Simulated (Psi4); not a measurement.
# MP2/cc-pVDZ run of CH4F2Si (SMILES C[SiH](F)F)

Aim: the energy change on altering one bond length of CH4F2Si at MP2/cc-pVDZ, from 2 runs. 

The results are computed with Psi4 1.11.

5 further runs of the same task are left out: 3 that didn't finish, 2 set aside as unsound or not needed.

## 1. The structure to begin with

CH4F2Si has 8 atoms, charge 0, and is taken as a singlet. As SMILES, `C[SiH](F)F`. The shape is that of a PBE0-D4/def2-TZVP optimisation.

Bond lengths: C1–Si2 1.840 Å, Si2–F3 1.591 Å, Si2–F4 1.591 Å, C1–H5 1.092 Å, C1–H6 1.093 Å, C1–H7 1.093 Å, Si2–H8 1.477 Å. Some angles: C1–Si2–F3 109.8°, C1–Si2–F4 109.8°, F3–Si2–F4 106.8°, C1–Si2–H8 114.8°, F3–Si2–H8 107.6°, F4–Si2–H8 107.6°, Si2–C1–H5 110.7°, Si2–C1–H6 110.6°, Si2–C1–H7 110.6°, H5–C1–H6 108.3°.

## 2. A single-point energy at MP2/cc-pVDZ

Contents of calc.in:

```
memory 1.6 GB

molecule {
  0 1
  C     -0.387100     0.881700    -0.174700
  Si     0.329300    -0.775200     0.180600
  F      1.916300    -0.678300     0.226700
  F     -0.035400    -1.783900    -0.994000
  H     -0.013400     1.269000    -1.125400
  H     -0.122700     1.591000     0.613300
  H     -1.476800     0.824400    -0.231400
  H     -0.118100    -1.385700     1.449000
  symmetry c1
  no_reorient
  no_com
}

set {
  basis cc-pVDZ
  reference rhf
  puream true
  e_convergence 1e-09
  d_convergence 1e-08
  scf_type pk
  num_frozen_docc 8
  mp2_type conv
}

energy('mp2')
```

Launch:

```console
$ psi4 -i calc.in -o calc.out -n 1
```

calc.out:

```text
[...]
  Running in c1 symmetry.
[...]
  Nuclear repulsion =  183.047944540804394
[...]
  Multiplicity = 1
[...]
  Nalpha       = 21
  Nbeta        = 21
[...]
    Number of basis functions: 80
[...]
   @RHF iter   1:  -528.04254559867536   -8.08987e-01   5.83489e-03 DIIS/ADIIS
[...]
   @RHF iter  10:  -528.14434878502902   -5.34328e-12   5.22621e-09 DIIS
[...]
    Orbital Energies [Eh]
    ---------------------
    Doubly Occupied:
       1A    -68.871164     2A    -26.293914     3A    -26.293908
       4A    -11.235121     5A     -6.212035     6A     -4.320571
       7A     -4.318869     8A     -4.316872     9A     -1.607457
      10A     -1.587343    11A     -0.976153    12A     -0.786206
      13A     -0.708354    14A     -0.693123    15A     -0.683857
      16A     -0.655026    17A     -0.635832    18A     -0.586613
      19A     -0.573424    20A     -0.557073    21A     -0.474394
[...]
  @RHF Final Energy:  -528.14434878502902
   => Energetics <=
    Nuclear Repulsion Energy =            183.0479445408043944
    One-Electron Energy =               -1097.6099692335674263
    Two-Electron Energy =                 386.4176759077341217
    Total Energy =                       -528.1443487850290239
[...]
 Multipole Moments:
 ------------------------------------------------------------------------------------
     Multipole            Electronic (a.u.)      Nuclear  (a.u.)        Total (a.u.)
 ------------------------------------------------------------------------------------
 L = 1.  Multiply by 2.5417464519 to convert [e a0] to [Debye]
 Dipole X            :        -33.6415701           33.0412944           -0.6002757
 Dipole Y            :         48.7149479          -48.0438301            0.6711178
 Dipole Z            :          9.2714095           -8.9195073            0.3519022
 Magnitude           :                                                    0.9667291
[...]
	SCS-MP2 Total Energy (a.u.)        :  -528.74777130093378
	SOS-MP2 Total Energy (a.u.)        :  -528.69621847455289
	SCSN-MP2 Total Energy (a.u.)       :  -528.41654770832019
[...]
	SOS-PI-MP2 Total Energy (a.u.)     :  -528.78819675614022
[...]
	MP2 Total Energy (a.u.)            :  -528.75889867210833
[...]
```

Wall time 4.8 s (1 thread of AMD EPYC 9R45 (Zen 5), shared host); peak memory 0.42 GiB.

## 3. The distorted shape, same level

Contents of calc.py:

```python
import psi4

psi4.set_memory(1600000000)
psi4.set_num_threads(1)
psi4.set_output_file('run.log', False)

m = psi4.geometry("""
0 1
C     -0.602015     1.378759    -0.281288
Si     0.329300    -0.775200     0.180600
F      1.916300    -0.678300     0.226700
F     -0.035400    -1.783900    -0.994000
H     -0.228315     1.766059    -1.231988
H     -0.337615     2.088059     0.506712
H     -1.691715     1.321459    -0.337988
H     -0.118100    -1.385700     1.449000
symmetry c1
no_reorient
no_com
""")

psi4.set_options({
    'puream': True,
    'e_convergence': 1e-09,
    'd_convergence': 1e-08,
    'scf_type': 'pk',
    'num_frozen_docc': 8,
    'mp2_type': 'conv',
})

result, w = psi4.energy("mp2/cc-pVDZ", return_wfn=True)
print(f'mp2/cc-pVDZ energy: {result:.10f} Eh')
for k, v in sorted(psi4.core.scalar_variables().items()):
    print(f'{k:45s} {v:18.10f}')
```

Launch:

```console
$ python calc.py
```

run.log:

```text
[...]
  Running in c1 symmetry.
[...]
  Nuclear repulsion =  171.564865258876523
[...]
  Multiplicity = 1
[...]
  Nalpha       = 21
  Nbeta        = 21
[...]
    Number of basis functions: 80
[...]
   @RHF iter   1:  -527.97285813824192   -1.18215e+00   5.93643e-03 ADIIS/DIIS
[...]
   @RHF iter  11:  -528.08726928724843   -1.59162e-12   2.76720e-09 DIIS
[...]
    Orbital Energies [Eh]
    ---------------------
    Doubly Occupied:
       1A    -68.906609     2A    -26.305876     3A    -26.305870
       4A    -11.261957     5A     -6.240211     6A     -4.349209
       7A     -4.347272     8A     -4.344897     9A     -1.617778
      10A     -1.597704    11A     -0.930572    12A     -0.797829
      13A     -0.715761    14A     -0.701571    15A     -0.691023
      16A     -0.662723    17A     -0.644852    18A     -0.568984
      19A     -0.559755    20A     -0.556409    21A     -0.406181
[...]
  @RHF Final Energy:  -528.08726928724843
   => Energetics <=
    Nuclear Repulsion Energy =            171.5648652588765231
    One-Electron Energy =               -1074.2781844864935010
    Two-Electron Energy =                 374.6260499403684889
    Total Energy =                       -528.0872692872484322
[...]
 Multipole Moments:
 ------------------------------------------------------------------------------------
     Multipole            Electronic (a.u.)      Nuclear  (a.u.)        Total (a.u.)
 ------------------------------------------------------------------------------------
 L = 1.  Multiply by 2.5417464519 to convert [e a0] to [Debye]
 Dipole X            :        -29.9014333           29.3861200           -0.5153134
 Dipole Y            :         40.0392339          -39.5900817            0.4491522
 Dipole Z            :         11.1494281          -10.7323065            0.4171216
 Magnitude           :                                                    0.8007971
[...]
	SCS-MP2 Total Energy (a.u.)        :  -528.69585666194644
	SOS-MP2 Total Energy (a.u.)        :  -528.64468400522105
	SCSN-MP2 Total Energy (a.u.)       :  -528.35746091475801
[...]
	SOS-PI-MP2 Total Energy (a.u.)     :  -528.73758645821647
[...]
	MP2 Total Energy (a.u.)            :  -528.70529952240145
[...]
```

The script printed:

```text
mp2/cc-pVDZ energy: -528.7052995224 Eh
CURRENT CORRELATION ENERGY                         -0.6180302352
CURRENT ENERGY                                   -528.7052995224
CURRENT REFERENCE ENERGY                         -528.0872692872
DD SOLVATION ENERGY                                 0.0000000000
HF KINETIC ENERGY                                 527.5798567372
HF POTENTIAL ENERGY                             -1055.6671260245
HF TOTAL ENERGY                                  -528.0872692872
HF VIRIAL RATIO                                     2.0009617739
MP2 CORRELATION ENERGY                             -0.6180302352
MP2 DOUBLES ENERGY                                 -0.6180302352
MP2 OPPOSITE-SPIN CORRELATION ENERGY               -0.4645122650
MP2 SAME-SPIN CORRELATION ENERGY                   -0.1535179702
MP2 SINGLES ENERGY                                  0.0000000000
MP2 TOTAL ENERGY                                 -528.7052995224
NUCLEAR REPULSION ENERGY                          171.5648652589
ONE-ELECTRON ENERGY                             -1074.2781844865
PCM POLARIZATION ENERGY                             0.0000000000
PE ENERGY                                           0.0000000000
SCF ITERATION ENERGY                             -528.0872692872
SCF ITERATIONS                                     11.0000000000
SCF TOTAL ENERGY                                 -528.0872692872
SCS(N)-MP2 CORRELATION ENERGY                      -0.2701916275
SCS(N)-MP2 TOTAL ENERGY                          -528.3574609148
SCS-MP2 CORRELATION ENERGY                         -0.6085873747
SCS-MP2 TOTAL ENERGY                             -528.6958566619
SCS-MP2-VDW CORRELATION ENERGY                     -0.6713346843
SCS-MP2-VDW TOTAL ENERGY                         -528.7586039715
SOS-MP2 CORRELATION ENERGY                         -0.5574147180
SOS-MP2 TOTAL ENERGY                             -528.6446840052
SOS-PI-MP2 CORRELATION ENERGY                      -0.6503171710
SOS-PI-MP2 TOTAL ENERGY                          -528.7375864582
TWO-ELECTRON ENERGY                               374.6260499404
```

Wall time 4.8 s (1 thread of AMD EPYC 9R45 (Zen 5), shared host); peak memory 0.42 GiB.

## 4. Results

Level: MP2/cc-pVDZ, 8 core orbitals frozen.

```
                                                          quantity          value
                                         first shape: total energy  -528.75890 Eh
                  first shape: HOMO energy (Hartree–Fock orbitals)      -12.91 eV
                  first shape: LUMO energy (Hartree–Fock orbitals)        4.83 eV
                first shape: HOMO–LUMO gap (Hartree–Fock orbitals)       17.74 eV
          first shape: correlation energy (8 core orbitals frozen)     -614.5 mEh
                                     distorted shape: total energy  -528.70530 Eh
              distorted shape: HOMO energy (Hartree–Fock orbitals)      -11.05 eV
              distorted shape: LUMO energy (Hartree–Fock orbitals)        3.75 eV
            distorted shape: HOMO–LUMO gap (Hartree–Fock orbitals)       14.81 eV
      distorted shape: correlation energy (8 core orbitals frozen)     -618.0 mEh
energy change with the C1–Si2 bond stretched from 1.840 to 2.392 Å       1.459 eV
```

What this shows: With the C1–Si2 bond stretched from 1.840 to 2.392 Å the energy rises by 1.46 eV (34 kcal/mol). The first shape isn't relaxed at this level, so the change isn't measured from a minimum.
